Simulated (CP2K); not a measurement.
# C2H7AlO (SMILES [CH3][Al]([CH3])[OH]) at PM6

Aim: the vertical ionisation energy of C2H7AlO at PM6, from 2 runs. 

The calculation is run with CP2K 2026.2.

5 further runs of the same task are left out: 1 that didn't finish, 4 set aside as unsound or not needed. Runs told in other sessions of the task aren't counted.

## Step 1: Starting point

C2H7AlO: 11 atoms, total charge 0, spin state singlet. SMILES: `[CH3][Al]([CH3])[OH]`. The shape is that of a PBE0-D4/def2-TZVP optimisation.

Bond lengths: C1–Al2 1.945 Å, Al2–C3 1.954 Å, Al2–O4 1.705 Å, C1–H5 1.095 Å, C1–H6 1.095 Å, C1–H7 1.092 Å, C3–H8 1.096 Å, C3–H9 1.094 Å, C3–H10 1.094 Å, O4–H11 0.955 Å. Some angles: C1–Al2–C3 124.1°, C1–Al2–O4 115.8°, C3–Al2–O4 120.1°, Al2–C1–H5 111.5°, Al2–C1–H6 111.0°, Al2–C1–H7 111.9°, Al2–C3–H8 110.5°, Al2–C3–H9 112.7°, Al2–C3–H10 111.9°, Al2–O4–H11 123.0°.

## Step 2: The energy at PM6

File molecule.xyz:

```xyz
11

C     -0.015900     1.513700    -1.055700
Al    -0.229400    -0.242300    -0.246600
C      0.537500    -0.754200     1.475800
O     -1.135900    -1.369900    -1.148400
H      1.037800     1.807200    -1.105000
H     -0.523000     2.283700    -0.464200
H     -0.425500     1.548200    -2.067700
H      1.530400    -1.197100     1.337200
H     -0.068800    -1.495100     2.004500
H      0.667000     0.108000     2.136200
H     -1.308600    -2.259500    -0.845500
```

File run.inp:

```
&GLOBAL
    PROJECT_NAME run
    RUN_TYPE ENERGY
    PRINT_LEVEL MEDIUM
&END GLOBAL

&FORCE_EVAL
    METHOD Quickstep
    &DFT
        &QS
            METHOD PM6
            EPS_DEFAULT 1.0E-10
            &SE
                &COULOMB
                    CUTOFF [angstrom] 50
                    RC_RANGE [angstrom] 0
                &END COULOMB
                &EXCHANGE
                    CUTOFF [angstrom] 50
                    RC_RANGE [angstrom] 0
                &END EXCHANGE
            &END SE
        &END QS
        &POISSON
            PERIODIC NONE
            POISSON_SOLVER ANALYTIC
        &END POISSON
        &SCF
            SCF_GUESS ATOMIC
            EPS_SCF 1.0E-06
            MAX_SCF 100
            ADDED_MOS 4
            &DIAGONALIZATION
                ALGORITHM STANDARD
            &END DIAGONALIZATION
            &MIXING
                METHOD DIRECT_P_MIXING
                ALPHA 0.4
            &END MIXING
        &END SCF
        &PRINT
            &MOMENTS
                PERIODIC F
                REFERENCE COM
                MAX_MOMENT 1
            &END MOMENTS
            &MO ON
                ENERGIES T
                OCCUPATION_NUMBERS T
                NDIGITS 6
                &EACH
                    QS_SCF 0
                &END EACH
                ADD_LAST NUMERIC
            &END MO
            &HIRSHFELD OFF
            &END HIRSHFELD
        &END PRINT
    &END DFT
    &SUBSYS
        &CELL
            ABC 18.8 20.5 20.2
            PERIODIC NONE
        &END CELL
        &TOPOLOGY
            COORD_FILE_NAME molecule.xyz
            COORD_FILE_FORMAT XYZ
            &CENTER_COORDINATES
            &END CENTER_COORDINATES
        &END TOPOLOGY
    &END SUBSYS
&END FORCE_EVAL
```

On the command line:

```bash
$ OMP_NUM_THREADS=1 cp2k.psmp run.inp > run.out
```

The log of the run:

```text
CP2K| version string:                                       CP2K version 2026.2
[...]
 GLOBAL| Method name                                                        CP2K
[...]
 GLOBAL| Run type                                                         ENERGY
[...]
                             - Atoms:                                         11
[...]
                             - Spherical basis functions:                     28
[...]
 Number of electrons:                                                         24
[...]
     1 P_Mix/Diag. 0.40E+00    0.0     0.80087975       -18.3551813434 -1.84E+01
[...]
    16 DIIS/Diag.  0.23E-06    0.0     0.00000053       -25.1607460655 -3.58E-12
  *** SCF run converged in    16 steps ***
  Core-core repulsion energy [eV]:                           1307.64743253033475
  Core Hamiltonian energy [eV]:                             -1151.72888711562609
  Two-electron integral energy [eV]:                        -1681.15452944185381
  Electronic energy [eV]:                                   -1992.30615183655323
  Total energy [eV]:                                         -684.65871930621825
  Atomic reference energy [eV]:                               680.98732088583256
  Heat of formation [kcal/mol]:                               -84.66446559120989
[...]
 SE_DIPOLE| Moment [Debye]         -0.66614107       0.32373365      -1.41644466
 SE_DIPOLE| Derivative [a.u.]       0.00000000       0.00000000       0.00000000
 ENERGY| Total FORCE_EVAL ( QS ) energy [hartree]            -25.160746065520549
[...]
```

It took 0.26 s on 1 thread of Arm Neoverse V1, shared host.

## Step 3: The doublet cation at the same level

molecule.xyz is that of step 2.

File molecule.inp:

```
&FORCE_EVAL
   METHOD QS
   &DFT
      CHARGE 1
      MULTIPLICITY 2
      LSD T
      &QS
         METHOD PM6
         EPS_DEFAULT 1.0E-10
         &SE
            &COULOMB
               CUTOFF [angstrom] 50
               RC_RANGE [angstrom] 0
            &END
            &EXCHANGE
               CUTOFF [angstrom] 50
               RC_RANGE [angstrom] 0
            &END
         &END
      &END
      &POISSON
         PERIODIC NONE
         POISSON_SOLVER ANALYTIC
      &END
      &SCF
         SCF_GUESS ATOMIC
         EPS_SCF 1.0E-06
         MAX_SCF 100
         ADDED_MOS 4
         &DIAGONALIZATION
            ALGORITHM STANDARD
         &END
         &MIXING
            METHOD DIRECT_P_MIXING
            ALPHA 0.4
         &END
      &END
      &PRINT
         &MOMENTS
            PERIODIC F
            REFERENCE COM
            MAX_MOMENT 1
         &END
         &MO ON
            ENERGIES T
            OCCUPATION_NUMBERS T
            NDIGITS 6
            &EACH
               QS_SCF 0
            &END
            ADD_LAST NUMERIC
         &END
         &HIRSHFELD OFF
         &END
      &END
   &END
   &SUBSYS
      # vacuum box
      &CELL
         ABC 18.8 20.5 20.2
         PERIODIC NONE
      &END
      &TOPOLOGY
         COORD_FILE_NAME molecule.xyz
         COORD_FILE_FORMAT XYZ
         &CENTER_COORDINATES
         &END
      &END
   &END
&END

&GLOBAL
   PROJECT molecule
   RUN_TYPE ENERGY
   PRINT_LEVEL MEDIUM
&END
```

On the command line:

```bash
$ OMP_NUM_THREADS=1 cp2k.psmp -i molecule.inp > molecule.out 2>&1
```

The log of the run:

```text
CP2K| version string:                                       CP2K version 2026.2
[...]
 GLOBAL| Method name                                                        CP2K
[...]
 GLOBAL| Run type                                                         ENERGY
[...]
                             - Atoms:                                         11
[...]
                             - Spherical basis functions:                     28
[...]
 Number of electrons:                                                         12
[...]
     1 P_Mix/Diag. 0.40E+00    0.0     0.35894100       -18.7569265975 -1.88E+01
[...]
    31 DIIS/Diag.  0.19E-06    0.0     0.00000031       -24.7844394213 -3.34E-12
  *** SCF run converged in    31 steps ***
  Core-core repulsion energy [eV]:                           1307.64743253033475
  Core Hamiltonian energy [eV]:                             -1121.50002082412857
  Two-electron integral energy [eV]:                        -1721.13261293991786
  Electronic energy [eV]:                                   -1982.06632729408739
  Total energy [eV]:                                         -674.41889476375275
  Atomic reference energy [eV]:                               680.98732088583256
  Heat of formation [kcal/mol]:                               151.47151676957733
[...]
 SE_DIPOLE| Moment [Debye]         -2.16660734      -0.77939126      -3.38916873
 SE_DIPOLE| Derivative [a.u.]       0.00000000       0.00000000       0.00000000
 ENERGY| Total FORCE_EVAL ( QS ) energy [hartree]            -24.784439421343823
[...]
```

Wall time 0.32 s (1 thread of Arm Neoverse V1, shared host).

## Step 4: Results

At PM6:

```
                                          quantity           value
                     singlet C2H7AlO: total energy    -25.16075 Eh
                    singlet C2H7AlO: dipole moment          1.60 D
                      singlet C2H7AlO: HOMO energy       -10.50 eV
                      singlet C2H7AlO: LUMO energy         2.48 eV
                    singlet C2H7AlO: HOMO–LUMO gap        12.98 eV
                singlet C2H7AlO: heat of formation  -84.7 kcal/mol
                      doublet cation: total energy    -24.78444 Eh
doublet cation: HOMO energy (highest over α and β)       -16.22 eV
 doublet cation: LUMO energy (lowest over α and β)        -9.97 eV
                 doublet cation: heat of formation  151.5 kcal/mol
vertical ionisation energy (to the doublet cation)       10.240 eV
```

**Reading.** The vertical ionisation energy comes to 10.24 eV (236 kcal/mol).
